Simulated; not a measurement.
# CrAuS2 (R-3m): equation of state

An exercise on one series of results from a longer session: the logs are not shown, and one member is left open.

Program: an electronic-structure code. Level of theory: DFT PBE+U (U_eff = 3.7 eV on Cr 3d), scalar-relativistic, plane waves, PAW. These are calculated values, not measurements.

### The system as given

The structure is trigonal, space group R-3m (No. 166). The conventional cell has a = 3.631 Å, b = 3.631 Å, c = 21.342 Å, α = 90.00°, β = 90.00°, γ = 120.00°. Cr (site symmetry -3m) is surrounded by 6 S at 2.44 Å. S (site symmetry 3m) is surrounded by 1 Au at 2.31 Å and 3 Cr at 2.44 Å. Au (site symmetry -3m) has 2 S at 2.31 Å as nearest neighbours.

Structure file:

```cif
data_structure
_symmetry_space_group_name_H-M 'R-3m:H'
_symmetry_Int_Tables_number 166
_cell_length_a 3.6312
_cell_length_b 3.6312
_cell_length_c 21.3416
_cell_angle_alpha 90.000
_cell_angle_beta 90.000
_cell_angle_gamma 120.000
_cell_volume 243.70
loop_
_atom_site_label
_atom_site_type_symbol
_atom_site_symmetry_multiplicity
_atom_site_Wyckoff_symbol
_atom_site_fract_x
_atom_site_fract_y
_atom_site_fract_z
_atom_site_occupancy
Cr1 Cr 3 b 0.66667 0.33333 0.83333 1
S1 S 6 c 0.00000 0.00000 0.89197 1
Au1 Au 3 a 0.00000 0.00000 0.00000 1
```

This cell comes from an earlier session at PBE+U (U_eff = 3.7 eV on Cr 3d): 20.309 Å³/atom at 0.00 GPa, on a 8×8×8 mesh. The large moments point both ways and cancel.

Volume factors to run: 0.980, 1.020, 0.960, 1.040.

The first run:

input.yaml

```yaml
crystal:
  lattice:
    - [0.0, 2.082410918, 14.1322497593]
    - [-1.8034207561, -1.041205459, 14.1322497593]
    - [1.8034207561, -1.041205459, 14.1322497593]
  atoms:
    - { symbol: Cr, position: [0.25, 0.25, 0.25], spin: 3.32 }
    - { symbol: S, position: [0.4459857023, 0.4459857023, 0.4459857023] }
    - { symbol: S, position: [0.0540142977, 0.0540142977, 0.0540142977] }
    - { symbol: Au, position: [-3.8e-09, -3.8e-09, -3.8e-09] }
    - { symbol: Cr, position: [0.75, 0.75, 0.75], spin: -3.32 }
    - { symbol: S, position: [0.9459856951, 0.9459856951, 0.9459856951] }
    - { symbol: S, position: [0.5540143049, 0.5540143049, 0.5540143049] }
    - { symbol: Au, position: [0.5000000038, 0.5000000038, 0.5000000038] }
basis:
  ecutwfc: 420
  ecutrho_ratio: 4
kpoints:
  mp_grid: { grid: [8, 8, 8] }
hamiltonian:
  xc: pbe
  hubbard:
    sites:
      - { species: Cr, l: d, u_eff: 3.7, starting_ns: start.occupation_matrices }
    ns_hold: { iters: 6 }
scf:
  occupations: { method: gaussian, width: 0.05 }
  lower_state_search: "off"
output:
  forces: true
  stress: true
  eigenvalues: true
  populations: true
magnetization:
  spin_polarized: true
relax:
  f_tol: 0.01
  max_steps: 40
  cell: { stress_tol: 0.1, fix: [volume] }
```

start.occupation_matrices holds the open shells' occupation matrices from the neighbouring geometry.

Launch:

```bash
> dft run input.yaml --threads 4 --pin off --max-ram 10240MiB --backend cpu --events-out ev --progress --plain --runs-dir out
```

Steps of the session up to this table: At 0.980 of the relaxed volume; Scaling the volume by 1.020; At 0.960 of the relaxed volume; Volume × 1.040.

One of the session's tables, all rows but one given; the rest of the session is left out.

It belongs to the step «Energy and pressure against volume». 

```
volume (Å³/atom)  energy (meV/atom)  pressure (GPa)  gap (eV)  moment of atom 1 (μB)
          19.496               6.66            2.71      0.89                   2.94
          19.902               1.62            1.30      0.87                   2.98
          20.309               0.00            0.00      0.85                   3.01
          20.715                  ?               ?         ?                      ?
          21.121               5.69           -2.17      0.78                   3.08
```

Estimate the missing values for volume (Å³/atom) = 20.715.

Worked estimate for «energy (meV/atom)». A straight line through the neighbours (20.309, 0.00) and (21.121, 5.69) gives 0.00 + (5.69 − 0.00) × (20.715 − 20.309) / (21.121 − 20.309) = 2.85; a parabola fitted to 3 rows on both sides gives 1.36.

The run gave: energy (meV/atom): 1.47; pressure (GPa): -1.12; gap (eV): 0.82; moment of atom 1 (μB): 3.05. In «energy (meV/atom)» the line misses by +1.38 and the parabola by -0.11.

Limits of these values: Warnings in the runs' records: anti translation declined, stability check not made.

Run times: 5 of the runs behind this (inputs of 8 atoms) needed 1.9 to 2.6 min of wall time each (median 2.1 min), on 4 threads of Arm Neoverse V2. The hosts were shared, so the times are rough. The program was a development build.
